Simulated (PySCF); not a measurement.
# C₂H₆SSi: core binding energies at several levels of theory

Aim: compute the core binding energies of C₂H₆SSi (`C=C[SiH2]S`) at several levels, and see how far they spread and what each costs.

The runs use PySCF 2.14.0, with density-fitted response routines of our own; the level of theory stands in each step. All values are computed, except where a source is named. Atoms are numbered from 0 throughout.

## 1. Starting geometry

10 atoms, charge 0, multiplicity 1; geometry from: GFN2-xTB. The atoms were then displaced at random by about 0.01 Å, so the start is not that level's minimum.

Bonds of the start (Å): C0–C1 1.34, C1–Si2 1.89, Si2–S3 2.11, C0–H4 1.06, C0–H5 1.08, C1–H6 1.08, Si2–H7 1.45, Si2–H8 1.49, S3–H9 1.32.

## 2. Geometry optimisation at PBE0-D3(BJ)/def2-SVP

The job: settings as JSON, then the geometry in Å.

```
{"job": {"xc": "PBE0", "basis": "def2-SVP", "d3": "d3bj", "grid": 1, "shake": 0.01, "kind": "geom"}, "charge": 0, "multiplicity": 1}
C      1.640040     0.693280     0.221370
C      0.649220     0.171810    -0.511650
Si    -0.712070    -0.947000     0.161130
S     -2.562510    -0.122980    -0.438360
H      1.698440     0.531890     1.266490
H      2.368940     1.369650    -0.210120
H      0.632350     0.395060    -1.570620
H     -0.673720    -2.258750    -0.450040
H     -0.664230    -0.990130     1.647540
H     -2.326020     1.136260    -0.136790
```

On the command line:

```console
$ OMP_NUM_THREADS=1 python probes_run.py task.json out
```

One launch serves the whole session: the jobs run in the order shown.

Standard output:

```text
step   0  E = -766.87419130  max force = 0.027288
step   1  E = -766.87883876  max force = 0.008237
step   2  E = -766.87923436  max force = 0.001856
step   3  E = -766.87935000  max force = 0.001758
step   4  E = -766.87939377  max force = 0.000588
step   5  E = -766.87942095  max force = 0.001031
step   6  E = -766.87943746  max force = 0.000651
step   7  E = -766.87944642  max force = 0.000325
optimisation converged
```

Wall time 24 s (1 thread of Arm Neoverse V1, shared host); peak memory 0.39 GiB.

Step by step:

| step | energy from step 0 (eV) | largest force component (eV/Å) |
| --- | --- | --- |
| 0 | 0.0000 | 1.4032 |
| 1 | -0.1265 | 0.4236 |
| 2 | -0.1372 | 0.0954 |
| 3 | -0.1404 | 0.0904 |
| 4 | -0.1416 | 0.0302 |
| 5 | -0.1423 | 0.0530 |
| 6 | -0.1428 | 0.0335 |
| 7 | -0.1430 | 0.0167 |

Close pairs (by a distance rule), those that changed most:

| bond | before (Å) | after (Å) | change (Å) |
| --- | --- | --- | --- |
| Si2–H7 | 1.448 | 1.492 | +0.044 |
| Si2–S3 | 2.112 | 2.152 | +0.039 |
| C0–H4 | 1.059 | 1.097 | +0.038 |
| S3–H9 | 1.316 | 1.352 | +0.036 |
| C1–Si2 | 1.886 | 1.864 | -0.022 |
| C1–H6 | 1.082 | 1.098 | +0.016 |
| C0–H5 | 1.084 | 1.096 | +0.012 |
| Si2–H8 | 1.488 | 1.495 | +0.007 |

The end geometry stands in the next job.

| at the end point | value |
| --- | --- |
| point group (found at 0.08 Å tolerance) | C1 |
| rotational constants (GHz, main isotopes) | 11.368, 2.084, 1.914 |
| dipole moment (D) | 1.92 |

## 3. Core-electron binding energies: SCAN, X2C

The job: settings as JSON, then the geometry in Å.

```
{"job": {"kind": "xps"}, "charge": 0, "multiplicity": 1}
C      1.542810     0.953451     0.317222
C      0.682503     0.319571    -0.488737
Si    -0.651866    -0.811768     0.154809
S     -2.611454    -0.145665    -0.434196
H      1.510027     0.833118     1.406726
H      2.321461     1.620105    -0.070245
H      0.757517     0.480824    -1.572210
H     -0.561747    -2.176396    -0.441398
H     -0.513648    -0.888000     1.641441
H     -2.484892     1.072827     0.137962
```

Method: delta-SCF UKS SCAN, pcX-2 on the ionised atom, pcseg-1 elsewhere, spin-free X2C.

Standard output:

```text
ground state, core basis on atom 0 (C), 125 functions
  cycle   1  E = -768.95888432  |g| = 4.09e-01
  cycle   2  E = -768.92754491  |g| = 5.17e-01
  cycle   3  E = -769.00698408  |g| = 4.41e-02
  cycle   4  E = -769.00705503  |g| = 4.52e-02
  cycle   5  E = -769.00760143  |g| = 8.18e-03
  cycle   6  E = -769.00762360  |g| = 2.44e-03
  cycle   7  E = -769.00762462  |g| = 6.73e-04
  cycle   8  E = -769.00762553  |g| = 2.51e-04
  E(ground) = -769.05646663 Eh
hole in C 1s of atom 0
  cycle   1  E = -757.73925398  |g| = 1.50e+00
  cycle   2  E = -755.80699449  |g| = 2.11e+00
  cycle   3  E = -757.95615468  |g| = 7.18e-01
  cycle   4  E = -758.24566483  |g| = 3.87e-01
  cycle   5  E = -758.30766359  |g| = 1.78e-01
  cycle   6  E = -758.32319568  |g| = 3.61e-02
  cycle   7  E = -758.32395075  |g| = 1.24e-02
  cycle   8  E = -758.32406205  |g| = 7.27e-03
  cycle   9  E = -758.32411535  |g| = 2.74e-03
  cycle  10  E = -758.32412871  |g| = 1.61e-03
  cycle  11  E = -758.32413412  |g| = 8.10e-04
  cycle  12  E = -758.32413542  |g| = 4.02e-04
  E(ion) = -758.37255662 Eh   <S^2> = 0.7970   hole on atom = 1.000   binding energy = 290.724 eV
ground state, core basis on atom 1 (C), 125 functions
  cycle   1  E = -769.00825133  |g| = 6.21e-02
  cycle   2  E = -769.00742442  |g| = 6.25e-02
  cycle   3  E = -769.00805059  |g| = 3.93e-02
  cycle   4  E = -769.00848264  |g| = 3.97e-03
  cycle   5  E = -769.00848526  |g| = 7.75e-04
  cycle   6  E = -769.00848513  |g| = 2.80e-04
  E(ground) = -769.05748266 Eh
hole in C 1s of atom 1
  cycle   1  E = -757.75314621  |g| = 1.51e+00
  cycle   2  E = -755.41628626  |g| = 2.20e+00
  cycle   3  E = -757.91657952  |g| = 7.58e-01
  cycle   4  E = -758.27449899  |g| = 3.58e-01
  cycle   5  E = -758.31815754  |g| = 1.96e-01
  cycle   6  E = -758.33647190  |g| = 4.19e-02
  cycle   7  E = -758.33750699  |g| = 1.53e-02
  cycle   8  E = -758.33772671  |g| = 6.32e-03
  cycle   9  E = -758.33779304  |g| = 3.79e-03
  cycle  10  E = -758.33782675  |g| = 2.57e-03
  cycle  11  E = -758.33784933  |g| = 1.44e-03
  cycle  12  E = -758.33785682  |g| = 7.51e-04
  cycle  13  E = -758.33785637  |g| = 3.43e-04
  E(ion) = -758.38622670 Eh   <S^2> = 0.8127   hole on atom = 1.000   binding energy = 290.380 eV
ground state, core basis on atom 2 (Si), 136 functions
  cycle   1  E = -769.10268777  |g| = 2.87e-01
  cycle   2  E = -769.10231109  |g| = 5.52e-02
  cycle   3  E = -769.10053709  |g| = 9.22e-02
  cycle   4  E = -769.10289157  |g| = 1.56e-02
  cycle   5  E = -769.10294640  |g| = 2.51e-03
  cycle   6  E = -769.10295066  |g| = 3.20e-04
  E(ground) = -769.11014354 Eh
hole in Si 1s of atom 2
  cycle   1  E = -700.15646257  |g| = 4.35e+00
  cycle   2  E = -699.90657955  |g| = 2.29e+00
  cycle   3  E = -700.41018638  |g| = 1.08e+00
  cycle   4  E = -701.07886983  |g| = 4.79e-01
  cycle   5  E = -701.18544216  |g| = 2.48e-01
  cycle   6  E = -701.21864973  |g| = 6.16e-02
  cycle   7  E = -701.22066338  |g| = 2.12e-02
  cycle   8  E = -701.22094919  |g| = 9.86e-03
  cycle   9  E = -701.22100808  |g| = 2.84e-03
  cycle  10  E = -701.22101481  |g| = 6.22e-04
  cycle  11  E = -701.22101315  |g| = 2.60e-04
  E(ion) = -701.23685272 Eh   <S^2> = 0.7525   hole on atom = 1.000   binding energy = 1846.926 eV
hole in Si 2p of atom 2
  cycle   1  E = -764.81581440  |g| = 1.24e+00
  cycle   2  E = -764.40395237  |g| = 1.31e+00
  cycle   3  E = -765.00398102  |g| = 4.61e-01
  cycle   4  E = -765.12935511  |g| = 1.77e-01
  cycle   5  E = -765.14104083  |g| = 9.92e-02
  cycle   6  E = -765.14690954  |g| = 1.87e-02
  cycle   7  E = -765.14711785  |g| = 6.54e-03
  cycle   8  E = -765.14713980  |g| = 3.23e-03
  cycle   9  E = -765.14714627  |g| = 7.32e-04
  cycle  10  E = -765.14714684  |g| = 2.44e-04
  E(ion) = -765.16650052 Eh   <S^2> = 0.7523   hole on atom = 1.003   binding energy = 107.312 eV
  2p3/2 = 107.073 eV   2p1/2 = 107.698 eV
ground state, core basis on atom 3 (S), 136 functions
  cycle   1  E = -769.15274039  |g| = 4.06e-01
  cycle   2  E = -769.15265933  |g| = 4.27e-02
  cycle   3  E = -769.15224508  |g| = 5.53e-02
  cycle   4  E = -769.15320925  |g| = 6.26e-03
  cycle   5  E = -769.15321314  |g| = 3.38e-03
  cycle   6  E = -769.15321519  |g| = 7.70e-04
  cycle   7  E = -769.15321641  |g| = 1.24e-04
  E(ground) = -769.18779459 Eh
hole in S 1s of atom 3
  cycle   1  E = -676.91782180  |g| = 5.08e+00
  cycle   2  E = -675.46895305  |g| = 2.50e+00
  cycle   3  E = -667.19223664  |g| = 3.01e+00
  cycle   4  E = -678.09982730  |g| = 2.59e-01
  cycle   5  E = -678.09481140  |g| = 2.49e-01
  cycle   6  E = -678.12810804  |g| = 9.55e-02
  cycle   7  E = -678.13260037  |g| = 3.41e-02
  cycle   8  E = -678.13327913  |g| = 9.02e-03
  cycle   9  E = -678.13332166  |g| = 2.10e-03
  cycle  10  E = -678.13332276  |g| = 8.08e-04
  cycle  11  E = -678.13332276  |g| = 2.28e-04
  E(ion) = -678.15942758 Eh   <S^2> = 0.7514   hole on atom = 1.000   binding energy = 2477.008 eV
hole in S 2p of atom 3
  cycle   1  E = -762.47668645  |g| = 1.52e+00
  cycle   2  E = -760.72231410  |g| = 1.71e+00
  cycle   3  E = -760.01933588  |g| = 1.67e+00
  cycle   4  E = -762.87670550  |g| = 2.43e-01
  cycle   5  E = -762.90111993  |g| = 1.58e-01
  cycle   6  E = -762.91074563  |g| = 1.08e-01
  cycle   7  E = -762.91674427  |g| = 3.45e-02
  cycle   8  E = -762.91749365  |g| = 9.46e-03
  cycle   9  E = -762.91753762  |g| = 1.90e-03
  cycle  10  E = -762.91753976  |g| = 6.31e-04
  cycle  11  E = -762.91753890  |g| = 2.51e-04
  E(ion) = -762.95921380 Eh   <S^2> = 0.7529   hole on atom = 1.001   binding energy = 169.488 eV
  2p3/2 = 169.229 eV   2p1/2 = 170.473 eV
```

Run time: 27 s. Hardware: 1 thread of Arm Neoverse V1, shared host; peak memory 0.44 GiB.

Binding energies by hole, beside the orbital energy of the ground state; the difference holds orbital relaxation and, for a density functional, its self-interaction error:

| hole | stands for | environment | ΔSCF (eV; 2p as the shell's mean) | −ε (eV) | ⟨S²⟩ |
| --- | --- | --- | --- | --- | --- |
| C1s on C0 | C0 | terminal =CH2 carbon | 290.72 | 274.3 | 0.797 |
| C1s on C1 | C1 | alkene CH | 290.38 | 273.9 | 0.813 |
| Si1s on Si2 | Si2 | silicon bonded to C, S, 2 H | 1846.93 | 1793.9 | 0.752 |
| Si2p on Si2 | Si2 | silicon bonded to C, S, 2 H | 107.28 | 96.7 | 0.752 |
| S1s on S3 | S3 | sulfur bonded to Si, H | 2477.01 | 2414.9 | 0.751 |
| S2p on S3 | S3 | sulfur bonded to Si, H | 169.64 | 158.0 | 0.753 |

With the spin-orbit splitting: Si2 2p3/2 107.07, 2p1/2 107.70 eV; S3 2p3/2 169.23, 2p1/2 170.47 eV. The table gives each 2p level as the mean over the whole 2p shell (two parts 2p3/2, one part 2p1/2), which differs a little from the single hole in the log.

## 4. X-ray photoelectron lines: B3LYP, X2C

The job, as its differences from that of step 3:

```diff
@@ -1,2 +1,2 @@
-{"job": {"kind": "xps"}, "charge": 0, "multiplicity": 1}
+{"job": {"kind": "xps", "xc": "B3LYP"}, "charge": 0, "multiplicity": 1}
 C      1.542810     0.953451     0.317222
```

Method: delta-SCF UKS B3LYP, pcX-2 on the ionised atom, pcseg-1 elsewhere, spin-free X2C.

Standard output:

```text
ground state, core basis on atom 0 (C), 125 functions
  cycle   1  E = -769.04851356  |g| = 3.47e-01
  cycle   2  E = -769.04022017  |g| = 3.88e-01
  cycle   3  E = -769.08427772  |g| = 2.42e-02
  cycle   4  E = -769.08436977  |g| = 1.87e-02
  cycle   5  E = -769.08446636  |g| = 5.55e-03
  cycle   6  E = -769.08447206  |g| = 1.52e-03
  cycle   7  E = -769.08447598  |g| = 3.00e-04
  E(ground) = -769.08433198 Eh
hole in C 1s of atom 0
  cycle   1  E = -757.82016545  |g| = 1.51e+00
  cycle   2  E = -756.02033652  |g| = 2.08e+00
  cycle   3  E = -758.09583926  |g| = 6.49e-01
  cycle   4  E = -758.34486393  |g| = 3.15e-01
  cycle   5  E = -758.38578714  |g| = 1.38e-01
  cycle   6  E = -758.39476797  |g| = 2.30e-02
  cycle   7  E = -758.39508456  |g| = 7.28e-03
  cycle   8  E = -758.39513883  |g| = 3.04e-03
  cycle   9  E = -758.39514948  |g| = 1.43e-03
  cycle  10  E = -758.39515428  |g| = 6.83e-04
  cycle  11  E = -758.39515624  |g| = 2.77e-04
  E(ion) = -758.39506311 Eh   <S^2> = 0.7731   hole on atom = 1.000   binding energy = 290.870 eV
ground state, core basis on atom 1 (C), 125 functions
  cycle   1  E = -769.08488662  |g| = 4.28e-02
  cycle   2  E = -769.08474790  |g| = 2.78e-02
  cycle   3  E = -769.08478691  |g| = 2.51e-02
  cycle   4  E = -769.08495181  |g| = 2.62e-03
  cycle   5  E = -769.08495313  |g| = 1.93e-04
  E(ground) = -769.08489946 Eh
hole in C 1s of atom 1
  cycle   1  E = -757.83499109  |g| = 1.52e+00
  cycle   2  E = -755.67336794  |g| = 2.16e+00
  cycle   3  E = -758.07476147  |g| = 6.82e-01
  cycle   4  E = -758.36766677  |g| = 3.02e-01
  cycle   5  E = -758.40099307  |g| = 1.41e-01
  cycle   6  E = -758.41036936  |g| = 2.56e-02
  cycle   7  E = -758.41076677  |g| = 7.90e-03
  cycle   8  E = -758.41083700  |g| = 2.80e-03
  cycle   9  E = -758.41085375  |g| = 1.72e-03
  cycle  10  E = -758.41086458  |g| = 7.51e-04
  cycle  11  E = -758.41086744  |g| = 2.31e-04
  E(ion) = -758.41080826 Eh   <S^2> = 0.7750   hole on atom = 1.000   binding energy = 290.457 eV
ground state, core basis on atom 2 (Si), 136 functions
  cycle   1  E = -769.15127768  |g| = 1.64e-01
  cycle   2  E = -769.15134210  |g| = 3.88e-02
  cycle   3  E = -769.15139917  |g| = 2.45e-02
  cycle   4  E = -769.15151908  |g| = 4.28e-03
  cycle   5  E = -769.15152603  |g| = 7.91e-04
  cycle   6  E = -769.15152583  |g| = 1.87e-04
  E(ground) = -769.15142040 Eh
hole in Si 1s of atom 2
  cycle   1  E = -700.24324167  |g| = 4.39e+00
  cycle   2  E = -700.29552028  |g| = 2.15e+00
  cycle   3  E = -700.85293049  |g| = 8.62e-01
  cycle   4  E = -701.23967442  |g| = 3.80e-01
  cycle   5  E = -701.31471279  |g| = 1.59e-01
  cycle   6  E = -701.32735258  |g| = 3.20e-02
  cycle   7  E = -701.32793530  |g| = 7.71e-03
  cycle   8  E = -701.32797484  |g| = 2.21e-03
  cycle   9  E = -701.32797933  |g| = 4.80e-04
  E(ion) = -701.32784253 Eh   <S^2> = 0.7519   hole on atom = 1.000   binding energy = 1845.574 eV
hole in Si 2p of atom 2
  cycle   1  E = -764.87241875  |g| = 1.23e+00
  cycle   2  E = -764.67378424  |g| = 1.16e+00
  cycle   3  E = -765.13698987  |g| = 3.31e-01
  cycle   4  E = -765.20002331  |g| = 1.23e-01
  cycle   5  E = -765.20617176  |g| = 6.30e-02
  cycle   6  E = -765.20833019  |g| = 7.89e-03
  cycle   7  E = -765.20837260  |g| = 1.45e-03
  cycle   8  E = -765.20837285  |g| = 6.76e-04
  cycle   9  E = -765.20837392  |g| = 2.39e-04
  E(ion) = -765.20823024 Eh   <S^2> = 0.7528   hole on atom = 1.002   binding energy = 107.300 eV
  2p3/2 = 107.055 eV   2p1/2 = 107.675 eV
ground state, core basis on atom 3 (S), 136 functions
  cycle   1  E = -769.21736452  |g| = 2.23e-01
  cycle   2  E = -769.21751361  |g| = 3.70e-02
  cycle   3  E = -769.21757170  |g| = 2.10e-02
  cycle   4  E = -769.21765673  |g| = 5.02e-03
  cycle   5  E = -769.21766365  |g| = 2.01e-03
  cycle   6  E = -769.21766334  |g| = 2.63e-04
  E(ground) = -769.21759698 Eh
hole in S 1s of atom 3
  cycle   1  E = -677.06457353  |g| = 5.14e+00
  cycle   2  E = -675.76730381  |g| = 2.49e+00
  cycle   3  E = -668.85375518  |g| = 2.76e+00
  cycle   4  E = -678.24077456  |g| = 1.96e-01
  cycle   5  E = -678.23486044  |g| = 2.37e-01
  cycle   6  E = -678.26491919  |g| = 6.36e-02
  cycle   7  E = -678.26694212  |g| = 1.85e-02
  cycle   8  E = -678.26714061  |g| = 4.27e-03
  cycle   9  E = -678.26715446  |g| = 1.30e-03
  cycle  10  E = -678.26715577  |g| = 4.76e-04
  E(ion) = -678.26701651 Eh   <S^2> = 0.7515   hole on atom = 1.000   binding energy = 2474.891 eV
hole in S 2p of atom 3
  cycle   1  E = -762.57010994  |g| = 1.52e+00
  cycle   2  E = -762.59297996  |g| = 1.16e+00
  cycle   3  E = -762.97752283  |g| = 1.88e-01
  cycle   4  E = -762.99199150  |g| = 1.10e-01
  cycle   5  E = -762.99829552  |g| = 3.79e-02
  cycle   6  E = -762.99901285  |g| = 1.12e-02
  cycle   7  E = -762.99907776  |g| = 1.14e-03
  cycle   8  E = -762.99907882  |g| = 5.21e-04
  cycle   9  E = -762.99907998  |g| = 7.92e-05
  E(ion) = -762.99895382 Eh   <S^2> = 0.7518   hole on atom = 1.001   binding energy = 169.218 eV
  2p3/2 = 168.914 eV   2p1/2 = 170.143 eV
```

Run time: 30 s. Hardware: 1 thread of Arm Neoverse V1, shared host; peak memory 0.53 GiB.

Binding energies by hole, beside the orbital energy of the ground state; the difference holds orbital relaxation and, for a density functional, its self-interaction error:

| hole | stands for | environment | ΔSCF (eV; 2p as the shell's mean) | −ε (eV) | ⟨S²⟩ |
| --- | --- | --- | --- | --- | --- |
| C1s on C0 | C0 | terminal =CH2 carbon | 290.87 | 277.6 | 0.773 |
| C1s on C1 | C1 | alkene CH | 290.46 | 277.2 | 0.775 |
| Si1s on Si2 | Si2 | silicon bonded to C, S, 2 H | 1845.57 | 1803.5 | 0.752 |
| Si2p on Si2 | Si2 | silicon bonded to C, S, 2 H | 107.26 | 99.3 | 0.753 |
| S1s on S3 | S3 | sulfur bonded to Si, H | 2474.89 | 2425.0 | 0.751 |
| S2p on S3 | S3 | sulfur bonded to Si, H | 169.32 | 160.2 | 0.752 |

With the spin-orbit splitting: Si2 2p3/2 107.06, 2p1/2 107.68 eV; S3 2p3/2 168.91, 2p1/2 170.14 eV. The table gives each 2p level as the mean over the whole 2p shell (two parts 2p3/2, one part 2p1/2), which differs a little from the single hole in the log.

## 5. X-ray photoelectron lines: PBE0, X2C

The job, as its differences from that of step 4:

```diff
@@ -1,2 +1,2 @@
-{"job": {"kind": "xps", "xc": "B3LYP"}, "charge": 0, "multiplicity": 1}
+{"job": {"kind": "xps", "xc": "PBE0"}, "charge": 0, "multiplicity": 1}
 C      1.542810     0.953451     0.317222
```

Level: delta-SCF UKS PBE0, pcX-2 on the ionised atom, pcseg-1 elsewhere, spin-free X2C.

Standard output:

```text
ground state, core basis on atom 0 (C), 125 functions
  cycle   1  E = -768.64366831  |g| = 3.08e-01
  cycle   2  E = -768.64402478  |g| = 3.10e-01
  cycle   3  E = -768.67241541  |g| = 2.04e-02
  cycle   4  E = -768.67247912  |g| = 1.57e-02
  cycle   5  E = -768.67254692  |g| = 4.40e-03
  cycle   6  E = -768.67255025  |g| = 1.09e-03
  cycle   7  E = -768.67255125  |g| = 2.31e-04
  E(ground) = -768.67238340 Eh
hole in C 1s of atom 0
  cycle   1  E = -757.42807377  |g| = 1.51e+00
  cycle   2  E = -755.79411792  |g| = 1.98e+00
  cycle   3  E = -757.71823631  |g| = 6.32e-01
  cycle   4  E = -757.96511307  |g| = 2.72e-01
  cycle   5  E = -757.99470108  |g| = 1.29e-01
  cycle   6  E = -758.00258628  |g| = 2.02e-02
  cycle   7  E = -758.00284576  |g| = 7.35e-03
  cycle   8  E = -758.00291145  |g| = 3.17e-03
  cycle   9  E = -758.00293260  |g| = 1.87e-03
  cycle  10  E = -758.00294453  |g| = 9.52e-04
  cycle  11  E = -758.00294629  |g| = 3.05e-04
  E(ion) = -758.00281344 Eh   <S^2> = 0.7840   hole on atom = 1.000   binding energy = 290.334 eV
ground state, core basis on atom 1 (C), 125 functions
  cycle   1  E = -768.67343714  |g| = 5.91e-02
  cycle   2  E = -768.67328973  |g| = 2.92e-02
  cycle   3  E = -768.67324126  |g| = 3.23e-02
  cycle   4  E = -768.67351654  |g| = 9.76e-04
  cycle   5  E = -768.67351576  |g| = 1.74e-04
  E(ground) = -768.67342871 Eh
hole in C 1s of atom 1
  cycle   1  E = -757.44138479  |g| = 1.52e+00
  cycle   2  E = -755.48466743  |g| = 2.06e+00
  cycle   3  E = -757.70584696  |g| = 6.58e-01
  cycle   4  E = -757.98344564  |g| = 2.67e-01
  cycle   5  E = -758.00969487  |g| = 1.25e-01
  cycle   6  E = -758.01723690  |g| = 2.12e-02
  cycle   7  E = -758.01754089  |g| = 7.67e-03
  cycle   8  E = -758.01762692  |g| = 3.52e-03
  cycle   9  E = -758.01766823  |g| = 2.27e-03
  cycle  10  E = -758.01769167  |g| = 9.46e-04
  cycle  11  E = -758.01769412  |g| = 2.44e-04
  E(ion) = -758.01758537 Eh   <S^2> = 0.7880   hole on atom = 1.000   binding energy = 289.960 eV
ground state, core basis on atom 2 (Si), 136 functions
  cycle   1  E = -768.73925094  |g| = 2.09e-01
  cycle   2  E = -768.73928488  |g| = 3.16e-02
  cycle   3  E = -768.73928312  |g| = 2.72e-02
  cycle   4  E = -768.73944546  |g| = 5.69e-03
  cycle   5  E = -768.73945305  |g| = 1.38e-03
  cycle   6  E = -768.73945331  |g| = 1.00e-04
  E(ground) = -768.73930762 Eh
hole in Si 1s of atom 2
  cycle   1  E = -699.86206443  |g| = 4.39e+00
  cycle   2  E = -700.08162331  |g| = 2.00e+00
  cycle   3  E = -700.58248700  |g| = 7.61e-01
  cycle   4  E = -700.88415922  |g| = 3.19e-01
  cycle   5  E = -700.93836063  |g| = 1.23e-01
  cycle   6  E = -700.94588715  |g| = 2.32e-02
  cycle   7  E = -700.94619706  |g| = 5.05e-03
  cycle   8  E = -700.94621480  |g| = 1.44e-03
  cycle   9  E = -700.94621522  |g| = 3.70e-04
  E(ion) = -700.94603392 Eh   <S^2> = 0.7520   hole on atom = 1.000   binding energy = 1844.749 eV
hole in Si 2p of atom 2
  cycle   1  E = -764.47320208  |g| = 1.23e+00
  cycle   2  E = -764.36053662  |g| = 1.07e+00
  cycle   3  E = -764.75021380  |g| = 2.99e-01
  cycle   4  E = -764.80218925  |g| = 1.03e-01
  cycle   5  E = -764.80655210  |g| = 5.12e-02
  cycle   6  E = -764.80798061  |g| = 5.93e-03
  cycle   7  E = -764.80800413  |g| = 1.17e-03
  cycle   8  E = -764.80800613  |g| = 5.98e-04
  cycle   9  E = -764.80800528  |g| = 2.36e-04
  E(ion) = -764.80781229 Eh   <S^2> = 0.7535   hole on atom = 1.002   binding energy = 106.981 eV
  2p3/2 = 106.739 eV   2p1/2 = 107.356 eV
ground state, core basis on atom 3 (S), 136 functions
  cycle   1  E = -768.80653980  |g| = 2.77e-01
  cycle   2  E = -768.80665656  |g| = 2.70e-02
  cycle   3  E = -768.80668827  |g| = 1.55e-02
  cycle   4  E = -768.80673224  |g| = 2.44e-03
  cycle   5  E = -768.80673255  |g| = 5.11e-04
  cycle   6  E = -768.80673315  |g| = 1.03e-04
  E(ground) = -768.80673870 Eh
hole in S 1s of atom 3
  cycle   1  E = -676.67650145  |g| = 5.13e+00
  cycle   2  E = -677.22739670  |g| = 1.98e+00
  cycle   3  E = -677.71115361  |g| = 6.00e-01
  cycle   4  E = -677.85637346  |g| = 2.02e-01
  cycle   5  E = -677.87688900  |g| = 7.24e-02
  cycle   6  E = -677.87951686  |g| = 1.90e-02
  cycle   7  E = -677.87968993  |g| = 6.95e-03
  cycle   8  E = -677.87971556  |g| = 1.09e-03
  cycle   9  E = -677.87971577  |g| = 2.01e-04
  E(ion) = -677.87962317 Eh   <S^2> = 0.7515   hole on atom = 1.000   binding energy = 2474.253 eV
hole in S 2p of atom 3
  cycle   1  E = -762.16590885  |g| = 1.51e+00
  cycle   2  E = -762.26206195  |g| = 1.07e+00
  cycle   3  E = -762.58050498  |g| = 1.55e-01
  cycle   4  E = -762.59041582  |g| = 8.95e-02
  cycle   5  E = -762.59463771  |g| = 2.88e-02
  cycle   6  E = -762.59505103  |g| = 8.12e-03
  cycle   7  E = -762.59508650  |g| = 9.55e-04
  cycle   8  E = -762.59508705  |g| = 4.24e-04
  E(ion) = -762.59500550 Eh   <S^2> = 0.7521   hole on atom = 1.001   binding energy = 169.030 eV
  2p3/2 = 168.725 eV   2p1/2 = 169.949 eV
```

Wall time 29 s (1 thread of Arm Neoverse V1, shared host); peak memory 0.5 GiB.

Binding energies by hole, beside the orbital energy of the ground state; the difference holds orbital relaxation and, for a density functional, its self-interaction error:

| hole | stands for | environment | ΔSCF (eV; 2p as the shell's mean) | −ε (eV) | ⟨S²⟩ |
| --- | --- | --- | --- | --- | --- |
| C1s on C0 | C0 | terminal =CH2 carbon | 290.33 | 279.0 | 0.784 |
| C1s on C1 | C1 | alkene CH | 289.96 | 278.7 | 0.788 |
| Si1s on Si2 | Si2 | silicon bonded to C, S, 2 H | 1844.75 | 1807.2 | 0.752 |
| Si2p on Si2 | Si2 | silicon bonded to C, S, 2 H | 106.94 | 100.1 | 0.753 |
| S1s on S3 | S3 | sulfur bonded to Si, H | 2474.25 | 2429.7 | 0.752 |
| S2p on S3 | S3 | sulfur bonded to Si, H | 169.13 | 161.4 | 0.752 |

With the spin-orbit splitting: Si2 2p3/2 106.74, 2p1/2 107.36 eV; S3 2p3/2 168.72, 2p1/2 169.95 eV. The table gives each 2p level as the mean over the whole 2p shell (two parts 2p3/2, one part 2p1/2), which differs a little from the single hole in the log.

(Continued in part 2 of 3.)
